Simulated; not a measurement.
# Sc2Br: one candidate of a structure search, part 2 of 4

Where does this trial cell of Sc2Br go when cell and atoms are let free?

DFT PBE, scalar-relativistic, plane waves, PAW.

**4. Another rough relaxation**

The end of the coarse run is the new start.

Input file input.yaml:

```yaml
crystal:
  lattice:
    - [5.3068149074, 0.0, 0.0]
    - [-2.6534074537, 4.595836523, 0.0]
    - [0.0, 0.0, 25.98008448]
  atoms:
    - { symbol: Sc, position: [0.3333333333, 0.6666666667, 0.294793146] }
    - { symbol: Sc, position: [0.6666666667, 0.3333333333, 0.294793146] }
    - { symbol: Br, position: [0.0, 0.0, 0.3132198131] }
  periodic: [true, true, false]
basis:
  ecutwfc: 420
kpoints:
  mp_grid: { grid: [6, 6, 1] }
hamiltonian:
  xc: pbe
scf:
  occupations: { method: gaussian, width: 0.1 }
  lower_state_search: "off"
output:
  forces: true
  stress: true
  eigenvalues: true
relax:
  adjacent_minimum: "off"
  f_tol: 0.04
  max_steps: 70
  cell: { stress_2d_tol: 0.16 }
```

Started as:

```bash
$ dft run input.yaml --threads 1 --pin off --max-ram 2048MiB --backend cpu --events-out ev --progress --plain --runs-dir out
```

Output:

```text
Warning: RAYON_NUM_THREADS=1 ignored (pool sized by the plan → 1); use --threads N
Engine: dft, aarch64-unknown-linux-gnu
Pseudopotentials: kind: paw
Pseudopotential: Sc, paw, valence charge 11, recommended cutoff 420 eV (normal), Sc.paw
Pseudopotential: Br, paw, valence charge 7, recommended cutoff 420 eV (normal), Br.paw
Functional definition: PBE
  parameter kappa = 0.804
  parameter beta = 0.06672455060314922
  exchange = pbe_x(kappa = kappa, mu = beta*pi^2/3)
  correlation = pbe_c(beta = beta)
Crystal: 3 atoms, lattice volume = 633.635 Å³
Basis set: ecut = 420 eV, 12309 PW (Γ), exchange–correlation on 72×72×360 points (8 copies of the dense FFT grid, shifted against one another)
Bands: 19, of which v1, the nominal top of the filled ones, is band 15 counted from 1 (14 counted from 0)
Symmetry: 12 space group operations
Space group: P6mm (ITA 183), of the structure as read, at distance tolerance 8.6e-5 Å
k-points: 7 of 36
Non-local potential: Sc, projectors of the file, l = 0: 3, l = 1: 2, l = 2: 3, l = 3: 1
Non-local potential: Br, projectors of the file, l = 0: 2, l = 1: 2, l = 2: 2
PAW form: soft (Blöchl's): semilocal exchange-correlation on the pseudo side does not see the compensation charge
PAW one-centre angular grid: Sc, 590 points (default); XC on 64 Gauss nodes
PAW one-centre angular grid: Br, 110 points (default); XC on 64 Gauss nodes
Initial density: superposition of atomic densities (neutral atoms: chi_scale 0, normalization atom), corrected by the library's trained network
Initial wavefunctions: pseudopotential atomic-orbital guess
Functional: x = pbe(κ = 0.804, μ = 0.2195149727645171), c = pbe(β = 0.06672455060314922)
SCF iter   1: F=—  HF=-7052.315026 eV  |F-HF|=—  |Δ(HF+E_count)|=         —  Δρ=2.51e-3  dr2=1.52e-1  ethr=1.77e-3  ⟨swp⟩=10.9  Hψ=896  notcnv=0
preconditioner: auto → LDOS  [metal: Δε(μ)=0.058 eV  Ē_g=3.410 eV  σ=0.100 eV  W_gap=0.32  n_scr=54 (ndim 8)  ℏωp=4.9 eV  f_vac=0.775  D(μ)=13.39/eV (n_scr^D=82)  β→1.0]
SCF iter   2: F=—  HF=-7052.312239 eV  |F-HF|=—  |Δ(HF+E_count)|=   2.79e-3  Δρ=1.70e-3  dr2=4.65e-2  ethr=5.25e-4  ⟨swp⟩=2.6  Hψ=266  notcnv=0
SCF iter   3: F=—  HF=-7052.315723 eV  |F-HF|=—  |Δ(HF+E_count)|=   3.48e-3  Δρ=7.44e-4  dr2=1.71e-2  ethr=1.60e-4  ⟨swp⟩=2.4  Hψ=245  notcnv=0
SCF iter   4: F=—  HF=-7052.315508 eV  |F-HF|=—  |Δ(HF+E_count)|=   2.16e-4  Δρ=3.96e-4  dr2=1.76e-3  ethr=5.91e-5  ⟨swp⟩=2.1  Hψ=158  notcnv=0
SCF iter   5: F=—  HF=-7052.315877 eV  |F-HF|=—  |Δ(HF+E_count)|=   3.69e-4  Δρ=1.89e-4  dr2=2.45e-4  ethr=6.06e-6  ⟨swp⟩=2.3  Hψ=238  notcnv=0
SCF iter   6: F=—  HF=-7052.316126 eV  |F-HF|=—  |Δ(HF+E_count)|=   2.50e-4  Δρ=8.86e-5  dr2=3.07e-5  ethr=8.46e-7  ⟨swp⟩=3.1  Hψ=247  notcnv=0
SCF iter   7: F=—  HF=-7052.316303 eV  |F-HF|=—  |Δ(HF+E_count)|=   1.77e-4  Δρ=3.57e-5  dr2=5.48e-6  ethr=1.06e-7  ⟨swp⟩=3.0  Hψ=238  notcnv=0
SCF iter   8: F=—  HF=-7052.316324 eV  |F-HF|=—  |Δ(HF+E_count)|=   2.14e-5  Δρ=1.65e-5  dr2=1.08e-6  ethr=1.89e-8  ⟨swp⟩=2.9  Hψ=219  notcnv=0
SCF iter   9: F=—  HF=-7052.316330 eV  |F-HF|=—  |Δ(HF+E_count)|=   5.33e-6  Δρ=7.26e-6  dr2=1.77e-7  ethr=3.73e-9  ⟨swp⟩=3.6  Hψ=283  notcnv=0
SCF iter  10: F=-7052.316331 eV  HF=-7052.316331 eV  |F-HF|=1.78e-7  |Δ(HF+E_count)|=   1.29e-6  Δρ=2.10e-6  dr2=1.87e-8  ethr=3.45e-10  ⟨swp⟩=9.6  Hψ=659  notcnv=0
SCF 1 converged in 10 iterations: F = -7052.316331 eV  dr2 = 1.87e-8
relax step   1: F+E_penalty+E_count = -7052.31633126 eV  Δ(F+E_penalty+E_count) = +0.000e0 eV  max|allowed force component| = 1.870e-1 eV/Å  Δτ_max = 0.0000 Å  P = -0.091 N/m  Ω = 633.635 Å³  fix = [c, alpha, beta]  reactions: c -0.000 N/m  (10 SCF iters, dr2 threshold 1.00e-7 eV, accepted)
Crystal: 3 atoms, lattice volume = 629.003 Å³
Basis set: ecut = 420 eV, 12297 PW (Γ), exchange–correlation on 72×72×360 points (8 copies of the dense FFT grid, shifted against one another)
Initial density: handed on by an earlier stage of this run
Initial wavefunctions: those handed on with the density
iter 1 solved again at ethr=3.34e-4 eV; its pass at ethr=3.10e-3 eV (dr2=9.70e-2 eV) is discarded
SCF iter   1: F=—  HF=-7052.366089 eV  |F-HF|=—  |Δ(HF+E_count)|=         —  Δρ=2.42e-3  dr2=1.04e-1  ethr=3.34e-4  ⟨swp⟩=2.0  Hψ=1015  notcnv=0
preconditioner: auto → LDOS  [metal: Δε(μ)=0.038 eV  Ē_g=3.389 eV  σ=0.100 eV  W_gap=0.21  n_scr=54 (ndim 8)  ℏωp=4.9 eV  f_vac=0.778  D(μ)=13.04/eV (n_scr^D=82)  β→1.0]
SCF iter   2: F=—  HF=-7052.348429 eV  |F-HF|=—  |Δ(HF+E_count)|=   1.77e-2  Δρ=2.20e-3  dr2=7.23e-2  ethr=3.34e-4  ⟨swp⟩=2.4  Hψ=262  notcnv=0
SCF iter   3: F=—  HF=-7052.348180 eV  |F-HF|=—  |Δ(HF+E_count)|=   2.49e-4  Δρ=6.67e-4  dr2=4.95e-3  ethr=2.49e-4  ⟨swp⟩=2.6  Hψ=249  notcnv=0
SCF iter   4: F=—  HF=-7052.349664 eV  |F-HF|=—  |Δ(HF+E_count)|=   1.48e-3  Δρ=3.54e-4  dr2=5.41e-4  ethr=1.71e-5  ⟨swp⟩=3.0  Hψ=202  notcnv=0
SCF iter   5: F=—  HF=-7052.350472 eV  |F-HF|=—  |Δ(HF+E_count)|=   8.08e-4  Δρ=1.69e-4  dr2=8.90e-5  ethr=1.86e-6  ⟨swp⟩=2.6  Hψ=238  notcnv=0
SCF iter   6: F=—  HF=-7052.350998 eV  |F-HF|=—  |Δ(HF+E_count)|=   5.26e-4  Δρ=4.77e-5  dr2=7.02e-6  ethr=3.07e-7  ⟨swp⟩=4.0  Hψ=281  notcnv=0
SCF iter   7: F=—  HF=-7052.351054 eV  |F-HF|=—  |Δ(HF+E_count)|=   5.59e-5  Δρ=1.81e-5  dr2=2.39e-6  ethr=2.42e-8  ⟨swp⟩=2.6  Hψ=197  notcnv=0
SCF iter   8: F=—  HF=-7052.351061 eV  |F-HF|=—  |Δ(HF+E_count)|=   7.20e-6  Δρ=8.99e-6  dr2=3.06e-7  ethr=8.26e-9  ⟨swp⟩=3.1  Hψ=248  notcnv=0
SCF iter   9: F=-7052.351064 eV  HF=-7052.351063 eV  |F-HF|=7.92e-7  |Δ(HF+E_count)|=   2.08e-6  Δρ=3.88e-6  dr2=8.01e-8  ethr=1.03e-9  ⟨swp⟩=9.1  Hψ=686  notcnv=0
SCF 2 converged in 9 iterations: F = -7052.351064 eV  dr2 = 8.01e-8
relax step   2: F+E_penalty+E_count = -7052.35106390 eV  Δ(F+E_penalty+E_count) = -3.473e-2 eV  max|allowed force component| = 1.253e-1 eV/Å  Δτ_max = 0.1383 Å  P = -0.136 N/m  Ω = 629.003 Å³  energy of the carried Pulay correction = +7.414e-5 eV  fix = [c, alpha, beta]  reactions: c -0.000 N/m  (9 SCF iters, dr2 threshold 3.00e-7 eV, accepted)
Crystal: 3 atoms, lattice volume = 620.088 Å³
Basis set: ecut = 420 eV, 12093 PW (Γ), exchange–correlation on 72×72×360 points (8 copies of the dense FFT grid, shifted against one another)
iter 1 solved again at ethr=6.81e-4 eV; its pass at ethr=3.10e-3 eV (dr2=1.97e-1 eV) is discarded
SCF iter   1: F=—  HF=-7052.409219 eV  |F-HF|=—  |Δ(HF+E_count)|=         —  Δρ=3.49e-3  dr2=1.92e-1  ethr=6.81e-4  ⟨swp⟩=2.0  Hψ=1027  notcnv=0
preconditioner: auto → LDOS  [metal: Δε(μ)=0.066 eV  Ē_g=3.412 eV  σ=0.100 eV  W_gap=0.36  n_scr=54 (ndim 8)  ℏωp=4.9 eV  f_vac=0.774  D(μ)=13.52/eV (n_scr^D=82)  β→1.0]
SCF iter   2: F=—  HF=-7052.373880 eV  |F-HF|=—  |Δ(HF+E_count)|=   3.53e-2  Δρ=3.33e-3  dr2=1.26e-1  ethr=6.64e-4  ⟨swp⟩=2.9  Hψ=262  notcnv=0
SCF iter   3: F=—  HF=-7052.374103 eV  |F-HF|=—  |Δ(HF+E_count)|=   2.23e-4  Δρ=8.94e-4  dr2=6.95e-3  ethr=4.33e-4  ⟨swp⟩=2.9  Hψ=261  notcnv=0
SCF iter   4: F=—  HF=-7052.377077 eV  |F-HF|=—  |Δ(HF+E_count)|=   2.97e-3  Δρ=4.32e-4  dr2=8.65e-4  ethr=2.40e-5  ⟨swp⟩=2.9  Hψ=196  notcnv=0
SCF iter   5: F=—  HF=-7052.378715 eV  |F-HF|=—  |Δ(HF+E_count)|=   1.64e-3  Δρ=2.27e-4  dr2=1.90e-4  ethr=2.98e-6  ⟨swp⟩=3.1  Hψ=269  notcnv=0
SCF iter   6: F=—  HF=-7052.379186 eV  |F-HF|=—  |Δ(HF+E_count)|=   4.71e-4  Δρ=7.39e-5  dr2=1.58e-5  ethr=6.56e-7  ⟨swp⟩=2.9  Hψ=275  notcnv=0
SCF iter   7: F=—  HF=-7052.379286 eV  |F-HF|=—  |Δ(HF+E_count)|=   9.94e-5  Δρ=3.30e-5  dr2=4.86e-6  ethr=5.45e-8  ⟨swp⟩=3.1  Hψ=281  notcnv=0
SCF iter   8: F=—  HF=-7052.379301 eV  |F-HF|=—  |Δ(HF+E_count)|=   1.49e-5  Δρ=1.66e-5  dr2=8.22e-7  ethr=1.68e-8  ⟨swp⟩=2.4  Hψ=204  notcnv=0
SCF iter   9: F=-7052.379311 eV  HF=-7052.379309 eV  |F-HF|=2.34e-6  |Δ(HF+E_count)|=   8.20e-6  Δρ=6.63e-6  dr2=1.85e-7  ethr=1.03e-9  ⟨swp⟩=10.4  Hψ=715  notcnv=0
SCF 3 converged in 9 iterations: F = -7052.379311 eV  dr2 = 1.85e-7
relax step   3: F+E_penalty+E_count = -7052.37931118 eV  Δ(F+E_penalty+E_count) = -2.825e-2 eV  max|allowed force component| = 6.038e-2 eV/Å  Δτ_max = 0.1946 Å  P = -0.226 N/m  Ω = 620.088 Å³  energy of the carried Pulay correction = +2.194e-4 eV  fix = [c, alpha, beta]  reactions: c -0.000 N/m  (9 SCF iters, dr2 threshold 3.00e-7 eV, accepted)
[... 14 lines left out ...]
relax step   4: F+E_penalty+E_count = -7052.40009755 eV  Δ(F+E_penalty+E_count) = -2.079e-2 eV  max|allowed force component| = 2.734e-2 eV/Å  Δτ_max = 0.1960 Å  P = -0.347 N/m  Ω = 603.753 Å³  energy of the carried Pulay correction = +4.949e-4 eV  fix = [c, alpha, beta]  reactions: c -0.000 N/m  (9 SCF iters, dr2 threshold 2.28e-7 eV, accepted)
[... 13 lines left out ...]
relax step   5: F+E_penalty+E_count = -7052.40584222 eV  Δ(F+E_penalty+E_count) = -5.745e-3 eV  max|allowed force component| = 8.272e-2 eV/Å  Δτ_max = 0.0873 Å  P = -0.122 N/m  Ω = 582.656 Å³  energy of the carried Pulay correction = +8.697e-4 eV  fix = [c, alpha, beta]  reactions: c -0.000 N/m  (8 SCF iters, dr2 threshold 2.73e-7 eV, accepted)
[... 12 lines left out ...]
relax step   6: F+E_penalty+E_count = -7052.40681242 eV  Δ(F+E_penalty+E_count) = -9.702e-4 eV  max|allowed force component| = 6.202e-2 eV/Å  Δτ_max = 0.0777 Å  P = +0.152 N/m  Ω = 579.480 Å³  energy of the carried Pulay correction = +9.281e-4 eV  fix = [c, alpha, beta]  reactions: c +0.000 N/m  (7 SCF iters, dr2 threshold 3.00e-7 eV, accepted)
[... 11 lines left out ...]
relax step   7: F+E_penalty+E_count = -7052.40863064 eV  Δ(F+E_penalty+E_count) = -1.818e-3 eV  max|allowed force component| = 1.018e-2 eV/Å  Δτ_max = 0.0429 Å  P = +0.022 N/m  Ω = 580.028 Å³  energy of the carried Pulay correction = +9.179e-4 eV  fix = [c, alpha, beta]  reactions: c +0.000 N/m  (7 SCF iters, dr2 threshold 2.40e-7 eV, accepted)
Initial wavefunctions: pseudopotential atomic-orbital guess (no wavefunctions were taken with the density)
iter 1 solved again at ethr=9.45e-7 eV; its pass at ethr=3.10e-3 eV (dr2=2.74e-4 eV) is discarded
SCF iter   1: F=—  HF=-7052.407775 eV  |F-HF|=—  |Δ(HF+E_count)|=         —  Δρ=3.94e-5  dr2=1.24e-6  ethr=9.45e-7  ⟨swp⟩=5.4  Hψ=1379  notcnv=0
preconditioner: auto → LDOS  [metal: Δε(μ)=0.034 eV  Ē_g=3.366 eV  σ=0.100 eV  W_gap=0.19  n_scr=54 (ndim 8)  ℏωp=5.1 eV  f_vac=0.765  D(μ)=8.44/eV (n_scr^D=54)  β→1.0]
SCF iter   2: F=—  HF=-7052.407708 eV  |F-HF|=—  |Δ(HF+E_count)|=   6.68e-5  Δρ=7.71e-6  dr2=3.10e-7  ethr=4.27e-9  ⟨swp⟩=3.6  Hψ=310  notcnv=0
SCF iter   3: F=—  HF=-7052.407709 eV  |F-HF|=—  |Δ(HF+E_count)|=   2.27e-7  Δρ=2.89e-6  dr2=7.98e-8  ethr=1.07e-9  ⟨swp⟩=3.3  Hψ=297  notcnv=0
SCF iter   4: F=—  HF=-7052.407709 eV  |F-HF|=—  |Δ(HF+E_count)|=   8.45e-8  Δρ=1.02e-6  dr2=4.04e-9  ethr=2.75e-10  ⟨swp⟩=2.6  Hψ=210  notcnv=0
SCF iter   5: F=—  HF=-7052.407709 eV  |F-HF|=—  |Δ(HF+E_count)|=   3.99e-8  Δρ=5.41e-7  dr2=1.77e-9  ethr=1.39e-11  ⟨swp⟩=3.1  Hψ=286  notcnv=0
SCF iter   6: F=-7052.407709 eV  HF=-7052.407709 eV  |F-HF|=5.53e-9  |Δ(HF+E_count)|=   4.00e-8  Δρ=2.11e-7  dr2=2.45e-10  ethr=1.00e-12  ⟨swp⟩=5.9  Hψ=759  notcnv=0
SCF 8 converged in 6 iterations: F = -7052.407709 eV  dr2 = 2.45e-10
relax step   8: F+E_penalty+E_count = -7052.40770879 eV  Δ(F+E_penalty+E_count) = +9.219e-4 eV  max|allowed force component| = 1.033e-2 eV/Å  Δτ_max = 0.0000 Å  P = +0.021 N/m  Ω = 580.028 Å³  fix = [c, alpha, beta]  reactions: c +0.000 N/m  stress off target by 2.11e-2 N/m on what of the cell is left free  SCF on the basis re-selected at this cell (its energy is not comparable with the rows above)  (6 SCF iters)
basis re-selected at this cell: Δ(F+E_penalty+E_count) = +9.219e-4 eV, ΔP = -0.001 N/m vs the last step (what re-selecting the basis moved, of the pressure what is left beyond the Pulay correction that the steps carried, after the strain that the cell walked since its last selection, with what the two solves' SCF thresholds leave and, on support functions, any second-order correction that the steps lacked; it is no measure of the basis error at this ecutwfc). This SCF's stress stands 2.11e-2 N/m from its target on what of the cell is left free (relax.cell.stress_2d_tol is 1.60e-1 N/m) and its largest allowed force component is 1.03e-2 eV/Å (relax.f_tol is 4.00e-2 eV/Å): within both
SCF converged after 6 iterations
Free energy (F): -7052.407709 eV
Harris-Foulkes:  -7052.407709 eV  (|F-HF|=5.53e-9)
Internal energy: -7052.365491 eV  (E = F + TS)
E sigma→0 (E₀):  -7052.386600 eV
Entropy (-TS):   -0.042217 eV (-14.072 meV/atom)
Fermi energy:    -3.743263 eV
--- Per-component energies (eV) ---
  E_band       = -718.741579
  E_kinetic    = 651.243432
  E_local      = -21232.207869  (includes V_loc(G=0)·N_el)
  E_nonlocal   = 242.183226
  E_hartree    = 10111.392823
  E_xc         = -468.983081
  E_vxc        = -356.363798  (∫ρ·V_xc dr)
  E_paw        = -4159.387225  (= ΣΔE_a)
  E_vpaw       = -246.382733  (= ΣTr[D̂ρ^β])
  E_aug_tail   = 0.000020  (compensation charges beyond the density's cutoff)
  E_ewald      = 7803.393183
  E_smearing   = -0.042217  (= −TS)
  E_closure    = 0.000000  (closes the sum)
  Σ components = -7052.407709   (vs F -7052.407709, Δ=0.00e0)
--- Forces (eV/Å), atoms counted from 1 ---
  atom   1  Sc     0.00000000    -0.00000000     0.00516120
  atom   2  Sc     0.00000000     0.00000000     0.00516120
  atom   3  Br     0.00000000     0.00000000    -0.01033854
  max |Σ_I F_I| component: 1.61e-5 eV/Å
--- 2D stress c σ (N/m, compression-positive) ---
        0.021138       0.000000       0.000000
       -0.000000       0.021138      -0.000000
        0.000000      -0.000000       0.000000
  P = ½ c Tr σ = 0.0211 N/m
--- Band table (eV; the first three rows and the last of 7) ---
  k-point 0: bands = ["-53.9919", "-53.8890", "-32.8634", "-32.7702", "-32.6625", "-32.6625", "-32.2991", "-32.2991", "-19.9652", "-8.3887", "-8.3867", "-8.3867", "-5.4119", "-3.5673", "-3.5673", "-3.2802", "-3.0886", "-3.0886", "-2.8990"]
  k-point 1: bands = ["-53.9859", "-53.8951", "-32.8578", "-32.7757", "-32.6709", "-32.6453", "-32.3175", "-32.2904", "-19.9558", "-8.6479", "-8.4051", "-8.2370", "-5.0955", "-3.7096", "-3.6283", "-3.3222", "-3.2511", "-3.2015", "-2.8818"]
  k-point 2: bands = ["-53.9703", "-53.9109", "-32.8436", "-32.7898", "-32.6865", "-32.6037", "-32.3613", "-32.2741", "-19.9375", "-8.9279", "-8.4423", "-8.0837", "-4.6280", "-3.9620", "-3.6839", "-3.5806", "-3.2961", "-3.2754", "-2.5596"]
  k-point 6: bands = ["-53.9407", "-53.9407", "-32.8166", "-32.8166", "-32.7111", "-32.4825", "-32.4825", "-32.2507", "-19.9248", "-8.7869", "-8.7869", "-7.9986", "-4.1866", "-4.1866", "-4.0602", "-3.6955", "-2.9568", "-2.9568", "-2.6050"]
--- Relaxed structure (7 steps of the walk, 7 accepted, 1 SCFs on fresh bases) ---
  F+E_penalty+E_count = -7052.40770879 eV   max|allowed force component| = 1.033e-2 eV/Å   (the final SCF, on the basis selected at the relaxed cell)
  cell:  # Å, volume = 580.0276 Å³
    - [5.077368952766776, 0.0, -4.55982416594566e-81]
    - [-2.538684476383388, 4.3971304974824195, 7.618322790830768e-81]
    - [-2.2323110775900352e-80, 3.0177827362905797e-80, 25.98008448]
  atoms:
    - { symbol: Sc, position: [0.33333333333333337, 0.6666666666666667, 0.28360304301357053] }
    - { symbol: Sc, position: [0.6666666666666667, 0.33333333333333337, 0.28360304301357053] }
    - { symbol: Br, position: [6.0820632439624346e-18, -4.097472770748954e-34, 0.335600019072859] }
```

Wall time 64 s (1 thread of Arm Neoverse V2, shared host); peak memory 0.58 GiB.

The steps of the relaxation:

```tsv
step	energy from step 1 (eV/cell)	largest force component (eV/Å)	area (Å²)
1	0.0000	0.1870	24.389
2	-0.0347	0.1253	24.211
3	-0.0630	0.0604	23.868
4	-0.0838	0.0273	23.239
5	-0.0895	0.0827	22.427
6	-0.0905	0.0620	22.305
7	-0.0923	0.0102	22.326
8	-0.0914	0.0103	22.326
```

Step 1 is the start. The plane-wave basis is chosen anew at step 8, where the geometry repeats and the energy can jump.

```tsv
	before	after
a (Å)	5.307	5.077
b (Å)	5.307	5.077
γ (°)	120.0	120.0
area (Å²/atom)	8.13	7.44
thickness between outermost nuclei (Å)	0.48	1.35
shortest distance (Å)	3.064	2.931
layer group	p6mm (No. 77)	p6mm (No. 77)
```

**5. Spin check on a coarse mesh**

Input file input.yaml:

```yaml
crystal:
  lattice:
    - [5.0773689528, 0.0, 0.0]
    - [-2.5386844764, 4.3971304975, 0.0]
    - [0.0, 0.0, 25.98008448]
  atoms:
    - { symbol: Sc, position: [0.3333333333, 0.6666666667, 0.283603043], spin: 1.0 }
    - { symbol: Sc, position: [0.6666666667, 0.3333333333, 0.283603043], spin: 1.0 }
    - { symbol: Br, position: [0.0, 0.0, 0.3356000191] }
  periodic: [true, true, false]
basis:
  ecutwfc: 420
kpoints:
  mp_grid: { grid: [6, 6, 1] }
hamiltonian:
  xc: pbe
scf:
  occupations: { method: gaussian, width: 0.1 }
  lower_state_search: "off"
output:
  forces: true
  stress: true
  eigenvalues: true
  populations: true
magnetization:
  spin_polarized: true
```

Started as:

```bash
$ dft run input.yaml --threads 1 --pin off --max-ram 2048MiB --backend cpu --events-out ev --progress --plain --runs-dir out
```

Output (excerpt; [...] marks lines left out):

```text
[...]
SCF converged after 49 iterations
Magnetization: 3.9409 μB (16.4705 up, 12.5295 down)
Absolute magnetization: 3.9453 μB (∫|ρ↑−ρ↓|, with the PAW one-centre terms)
Spin contamination: 0.0199 ħ² per cell (⟨S²⟩ above its minimum at these occupations)
Per-site moments (μB) at R_I (Å): [(1.2078001612993945, 1.2092108868140388), (1.2078001612993945, 1.2092108868140388), (0.040192714913178315, 1.3314307486438501)]
[...]
        0.182770       0.000000       0.000000
        0.000000       0.182770       0.000000
        0.000000       0.000000       0.000000
  P = ½ c Tr σ = 0.1828 N/m
--- Band table (eV; the first three rows and the last of 14) ---
[... band rows left out ...]
[...]
--- Löwdin populations: 3 sites ---
  site symbol       q [e]    m [muB]
     0     Sc     10.6610     1.8551
     1     Sc     10.6610     1.8551
     2     Br      7.4109     0.0313
  spilling = 0.009208 (of n_electrons = 29.000000)
```

It took 1.7 min on 1 thread of Arm Neoverse V2, shared host; peak memory 0.77 GiB.

By site:

```tsv
atom	moment in the atom's sphere (μB)	Löwdin electrons
Sc1	1.21	10.66
Sc2	1.21	10.66
Br3	0.04	7.41
```

The Löwdin counts miss 0.27 of the 29 electrons, which the atomic orbitals do not span, so they are no charges.

The same cell is solved with trial moments on Sc. The largest site moment that stays is 1.21 μB and the cell's total 3.94 μB. The workflow keeps spin only above 0.25 μB on a site, so spin is kept from here on.

(Part 2 of 4 ends here.)
